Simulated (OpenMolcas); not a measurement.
# Ag⁵⁺ among point charges: CASSCF and CASPT2 levels and susceptibility, part 2 of 2

Aim: the splitting of the states of Ag⁵⁺ in the field of 6 point charges, its lowest levels with spin-orbit coupling and its magnetic susceptibility.

OpenMolcas 26.06; ANO-RCC-VDZP, DKH2, active space 6 electrons in 5 orbitals (4d), orbitals: per spin and parity. Surroundings: 6 point charges of -1.7 e arranged as an octahedron (Oh), 2.36 Å from the ion. Earlier steps stand in the parts before.

## (7) CASPT2: IPEA 0.25, imaginary shift 0.1 (closed shells correlated: 4s 4p)

File a.inp:

```
>>> COPY JOB001 $Project.JobIph
&CASPT2
Multistate=5 1 2 3 4 5
NoMult
Frozen=8 6
IPEA=0.25
Imaginary=0.1
MaxIter=60
WThr=0.0 0.3 0.05
PrWF=0.5
NoMix
>>> COPY JOB002 $Project.JobIph
&CASPT2
Multistate=45 1 2 3 4 5 6 7 8 9 10 11 12 13 14 15 16 17 18 19 20 21 22
23 24 25 26 27 28 29 30 31 32 33 34 35 36 37 38 39 40 41 42 43 44 45
NoMult
Frozen=8 6
IPEA=0.25
Imaginary=0.1
MaxIter=60
WThr=0.0 0.3 0.05
PrWF=0.5
NoMix
>>> COPY JOB003 $Project.JobIph
&CASPT2
Multistate=50 1 2 3 4 5 6 7 8 9 10 11 12 13 14 15 16 17 18 19 20 21 22
23 24 25 26 27 28 29 30 31 32 33 34 35 36 37 38 39 40 41 42 43 44 45 46
47 48 49 50
NoMult
Frozen=8 6
IPEA=0.25
Imaginary=0.1
MaxIter=60
WThr=0.0 0.3 0.05
PrWF=0.5
NoMix
```

Launch:

```
$ OMP_NUM_THREADS=1 MOLCAS_MEM=1689 MOLCAS_PROJECT=a pymolcas a.inp > a.log
```

Log:

```text
Orbital specifications:
      -----------------------

      Symmetry species                           1   2
                                                ag  au
      Frozen orbitals                            8   6
      Inactive orbitals                          1   3
      Active orbitals                            5   0
      Secondary orbitals                         7  13
      Deleted orbitals                           0   0
      Number of basis functions                 21  22
Type of calculation                        SS-CASPT2
      Fock operator                              state-specific
      IPEA shift                                 0.25
      Real shift                                 0.00
      Imaginary shift                            0.10
      The input orbitals will be transformed to quasi-canonical
Reference energy:       -5316.9001592551
      E2 (Non-variational):      -0.2104881725
      Shift correction:          -0.0000606403
      E2 (Variational):          -0.2105488127
      Total energy:           -5317.1107080678
      Residual norm:              0.0000000335
      Reference weight:           0.96647
      Contributions to the CASPT2 correlation energy
      Active & Virtual Only:         -0.0588779001
      One Inactive Excited:          -0.1045805759
      Two Inactive Excited:          -0.0470296965
Reference energy:       -5316.9001592551
      E2 (Non-variational):      -0.2104864938
      Shift correction:          -0.0000606259
      E2 (Variational):          -0.2105471197
      Total energy:           -5317.1107063748
      Residual norm:              0.0000000334
      Reference weight:           0.96647
      Contributions to the CASPT2 correlation energy
      Active & Virtual Only:         -0.0588765687
      One Inactive Excited:          -0.1045802227
      Two Inactive Excited:          -0.0470297023
::    CASPT2 Root  1     Total energy:  -5317.11070807
::    CASPT2 Root  2     Total energy:  -5317.11070637
::    CASPT2 Root  3     Total energy:  -5317.11070462
::    CASPT2 Root  4     Total energy:  -5317.10175862
::    CASPT2 Root  5     Total energy:  -5317.10175630
Orbital specifications:
      -----------------------

      Symmetry species                           1   2
                                                ag  au
      Frozen orbitals                            8   6
      Inactive orbitals                          1   3
      Active orbitals                            5   0
      Secondary orbitals                         7  13
      Deleted orbitals                           0   0
      Number of basis functions                 21  22
Type of calculation                        SS-CASPT2
      Fock operator                              state-specific
      IPEA shift                                 0.25
      Real shift                                 0.00
      Imaginary shift                            0.10
      The input orbitals will be transformed to quasi-canonical
Reference energy:       -5316.7989784044
      E2 (Non-variational):      -0.2138186072
      Shift correction:          -0.0000610859
      E2 (Variational):          -0.2138796931
      Total energy:           -5317.0128580974
      Residual norm:              0.0000005610
      Reference weight:           0.96601
      Contributions to the CASPT2 correlation energy
      Active & Virtual Only:         -0.0573780787
      One Inactive Excited:          -0.1129856698
      Two Inactive Excited:          -0.0434548586
Reference energy:       -5316.7989784044
      E2 (Non-variational):      -0.2136226108
      Shift correction:          -0.0000609405
      E2 (Variational):          -0.2136835513
      Total energy:           -5317.0126619556
      Residual norm:              0.0000005811
      Reference weight:           0.96606
      Contributions to the CASPT2 correlation energy
      Active & Virtual Only:         -0.0573266389
      One Inactive Excited:          -0.1128779418
      Two Inactive Excited:          -0.0434180301
::    CASPT2 Root  1     Total energy:  -5317.01285810
::    CASPT2 Root  2     Total energy:  -5317.01266196
::    CASPT2 Root  3     Total energy:  -5317.01295015
::    CASPT2 Root  4     Total energy:  -5317.00973946
::    CASPT2 Root  5     Total energy:  -5317.00980202
::    CASPT2 Root  6     Total energy:  -5317.00968013
::    CASPT2 Root  7     Total energy:  -5317.00742089
::    CASPT2 Root  8     Total energy:  -5317.00717748
::    CASPT2 Root  9     Total energy:  -5317.00747454
::    CASPT2 Root 10     Total energy:  -5317.00415716
::    CASPT2 Root 11     Total energy:  -5317.00440737
::    CASPT2 Root 12     Total energy:  -5317.00696279
::    CASPT2 Root 13     Total energy:  -5317.00695259
::    CASPT2 Root 14     Total energy:  -5317.00693479
::    CASPT2 Root 15     Total energy:  -5316.99862972
::    CASPT2 Root 16     Total energy:  -5316.99868075
::    CASPT2 Root 17     Total energy:  -5316.99863031
::    CASPT2 Root 18     Total energy:  -5316.99655444
::    CASPT2 Root 19     Total energy:  -5316.99645128
::    CASPT2 Root 20     Total energy:  -5316.99700695
::    CASPT2 Root 21     Total energy:  -5316.99645682
::    CASPT2 Root 22     Total energy:  -5316.99006596
::    CASPT2 Root 23     Total energy:  -5316.99007026
::    CASPT2 Root 24     Total energy:  -5316.99003900
::    CASPT2 Root 25     Total energy:  -5316.98455636
::    CASPT2 Root 26     Total energy:  -5316.98447498
::    CASPT2 Root 27     Total energy:  -5316.98050813
::    CASPT2 Root 28     Total energy:  -5316.98049638
::    CASPT2 Root 29     Total energy:  -5316.98060325
::    CASPT2 Root 30     Total energy:  -5316.98053130
Orbital specifications:
      -----------------------

      Symmetry species                           1   2
                                                ag  au
      Frozen orbitals                            8   6
      Inactive orbitals                          1   3
      Active orbitals                            5   0
      Secondary orbitals                         7  13
      Deleted orbitals                           0   0
      Number of basis functions                 21  22
Type of calculation                        SS-CASPT2
      Fock operator                              state-specific
      IPEA shift                                 0.25
      Real shift                                 0.00
      Imaginary shift                            0.10
      The input orbitals will be transformed to quasi-canonical
Reference energy:       -5316.7529444109
      E2 (Non-variational):      -0.2117389373
      Shift correction:          -0.0000580349
      E2 (Variational):          -0.2117969722
      Total energy:           -5316.9647413831
      Residual norm:              0.0000002999
      Reference weight:           0.96699
      Contributions to the CASPT2 correlation energy
      Active & Virtual Only:         -0.0563410993
      One Inactive Excited:          -0.1119282043
      Two Inactive Excited:          -0.0434696337
Reference energy:       -5316.7488558398
      E2 (Non-variational):      -0.2135147533
      Shift correction:          -0.0000602105
      E2 (Variational):          -0.2135749638
      Total energy:           -5316.9624308036
      Residual norm:              0.0000003961
      Reference weight:           0.96626
      Contributions to the CASPT2 correlation energy
      Active & Virtual Only:         -0.0561488627
      One Inactive Excited:          -0.1156070992
      Two Inactive Excited:          -0.0417587914
::    CASPT2 Root  1     Total energy:  -5316.96474138
::    CASPT2 Root  2     Total energy:  -5316.96243080
::    CASPT2 Root  3     Total energy:  -5316.96263444
::    CASPT2 Root  4     Total energy:  -5316.96293571
::    CASPT2 Root  5     Total energy:  -5316.95940472
::    CASPT2 Root  6     Total energy:  -5316.95949973
::    CASPT2 Root  7     Total energy:  -5316.95939301
::    CASPT2 Root  8     Total energy:  -5316.95457121
::    CASPT2 Root  9     Total energy:  -5316.95431730
::    CASPT2 Root 10     Total energy:  -5316.95334963
::    CASPT2 Root 11     Total energy:  -5316.95250604
::    CASPT2 Root 12     Total energy:  -5316.95242429
::    CASPT2 Root 13     Total energy:  -5316.95232143
::    CASPT2 Root 14     Total energy:  -5316.95488634
::    CASPT2 Root 15     Total energy:  -5316.95336771
::    CASPT2 Root 16     Total energy:  -5316.95316362
::    CASPT2 Root 17     Total energy:  -5316.95307728
::    CASPT2 Root 18     Total energy:  -5316.94957544
::    CASPT2 Root 19     Total energy:  -5316.94921547
::    CASPT2 Root 20     Total energy:  -5316.94425505
::    CASPT2 Root 21     Total energy:  -5316.94428475
::    CASPT2 Root 22     Total energy:  -5316.94411478
::    CASPT2 Root 23     Total energy:  -5316.93015492
::    CASPT2 Root 24     Total energy:  -5316.93320245
::    CASPT2 Root 25     Total energy:  -5316.93323948
::    CASPT2 Root 26     Total energy:  -5316.93327761
::    CASPT2 Root 27     Total energy:  -5316.92390851
::    CASPT2 Root 28     Total energy:  -5316.92386829
::    CASPT2 Root 29     Total energy:  -5316.89790423
::    CASPT2 Root 30     Total energy:  -5316.89586227
```

Time for this run: 11 s (1 thread, shared host).

SS-CASPT2: lowest energy less the reference's lowest, -0.2105 hartree; reference weights 0.958 to 0.967.

States without spin-orbit coupling:

| state | degeneracy | E (cm-1) | free-ion L (%) |
| --- | --- | --- | --- |
| 5T2 | 3 | 0 | D (100) |
| 5E | 2 | 1964 | D (100) |
| 3T1 | 3 | 21483 | H (91) |
| 3T2 | 3 | 22159 | H (96) |
| 3T1 | 3 | 22682 | H (82) |
| 3T1 | 3 | 22772 | P (69) |
| 3E | 2 | 23357 | H (98) |
| 3T2 | 3 | 24594 | F (78) |
| 3T1 | 3 | 25028 | F (61) |
| 3A2 | 1 | 25075 | F (100) |
| 3T2 | 3 | 26479 | G (81) |
| 3E | 2 | 27696 | G (98) |
| 3T1 | 3 | 28569 | G (83) |
| 3A1 | 1 | 28570 | G (100) |
| 1A1 | 1 | 32036 | I (71) |
| 1T1 | 3 | 32491 | I (84) |
| 1T2 | 3 | 33201 | I (98) |
| 3T2 | 3 | 33628 | D (99) |
| 1A1 | 1 | 34199 | G (67) |
| 1E | 2 | 34296 | I (71) |
| 1A2 | 1 | 34536 | I (100) |
| 1T1 | 3 | 34568 | G (84) |
| 3E | 2 | 34647 | D (99) |
| 1T2 | 3 | 34740 | I (95) |

With spin-orbit coupling:

| E (cm-1) | Degeneracy | Label | 2S+1 |
| --- | --- | --- | --- |
| 0 | 3 | T2 | 5 |
| 330 | 2 | E | 5 |
| 450 | 3 | T1 | 5 |
| 660 | 1 | A1 | 5 |
| 2720 | 3 | T1 | 5 |
| 3120 | 3 | T2 | 5 |
| 4470 | 1 | A2 | 5 |
| 4940 | 3 | T2 | 5 |
| 5190 | 2 | E | 5 |
| 5900 | 3 | T1 | 5 |
| 6310 | 1 | A1 | 5 |
| 21410 | 1 | A1 | 3 |
| 21630 | 2 | E | 3 |
| 21950 | 3 | T1 | 3 |
| 21970 | 3 | T2 | 3 |
| 22780 | 2 | E | 3 |
| 23090 | 2 | E | 3 |
| 23160 | 3 | T2 | 3 |
| 23310 | 3 | T2 | 3 |
| 23380 | 1 | A2 | 3 |
| 23450 | 3 | T1 | 3 |
| 23900 | 3 | T2 | 3 |
| 24030 | 1 | A1 | 3 |
| 24030 | 3 | T1 | 3 |

Powder χT (cm³ K/mol): 3.61 at 2 K, 3.64 at 5 K, 3.67 at 10 K, 3.75 at 20 K, 3.96 at 50 K, 4.31 at 100 K, 4.60 at 150 K, 4.83 at 200 K, 4.98 at 250 K, 5.10 at 300 K.

## (8) The methods side by side

A. CASSCF
B. SS-CASPT2, IPEA 0.25, imaginary shift 0.1 (closed shells correlated: 4s 4p)

| method | ground state | first state of that spin (cm-1) | first gap with spin-orbit (cm-1) | χT at 300 K |
| --- | --- | --- | --- | --- |
| A | 5T2 | 5E 1865 | 317.3 | 5.13 |
| B | 5T2 | 5E 1964 | 328.9 | 5.10 |

## (9) Results

The summary covers parts 1 to 2.

| quantity | value |
| --- | --- |
| method | SS-CASPT2, IPEA 0.25, imaginary shift 0.1 (closed shells correlated: 4s 4p) |
| spin-free ground state | 5T2, 3-fold in its orbital part |
| first state of the same spin within the active space | 5E at 1960 cm⁻¹ |
| lowest level | 3-fold T2 |
| next level | 328.9 cm⁻¹ |
| χT at 300 K | 5.10 cm³ K/mol |
| effective moment at 300 K | 6.38 μB |

Cost by method:

| method | time of its own steps | time with the reference |
| --- | --- | --- |
| A. CASSCF | 38 s | 38 s |
| B. SS-CASPT2, IPEA 0.25, imaginary shift 0.1, +4s 4p | 11 s | 49 s |

Times are of one thread on a shared host.

The spin-free ground state (5T2) comes to 100 % from free-ion D terms and keeps the highest spin of the shell. χT at 300 K is 5.10, against 3.01 cm³ K/mol for the spin alone, so orbital moment adds to it. An active space of the d shell alone favours high spin; real ions in strong fields can be low spin. CASPT2 does not keep the components of a term degenerate, and the means are used. The field of point charges can differ much from that of real complexes. With metal d orbitals alone active, the gaps between spin states are rough; where two lie within a few thousand cm-1, their order is open. Point charges carry no covalency, so the field is a model and not that of real ligands.

Run times: of two timed runs behind this, the shorter took 11 s of wall time and the longer 38 s, on one thread (processor not recorded).
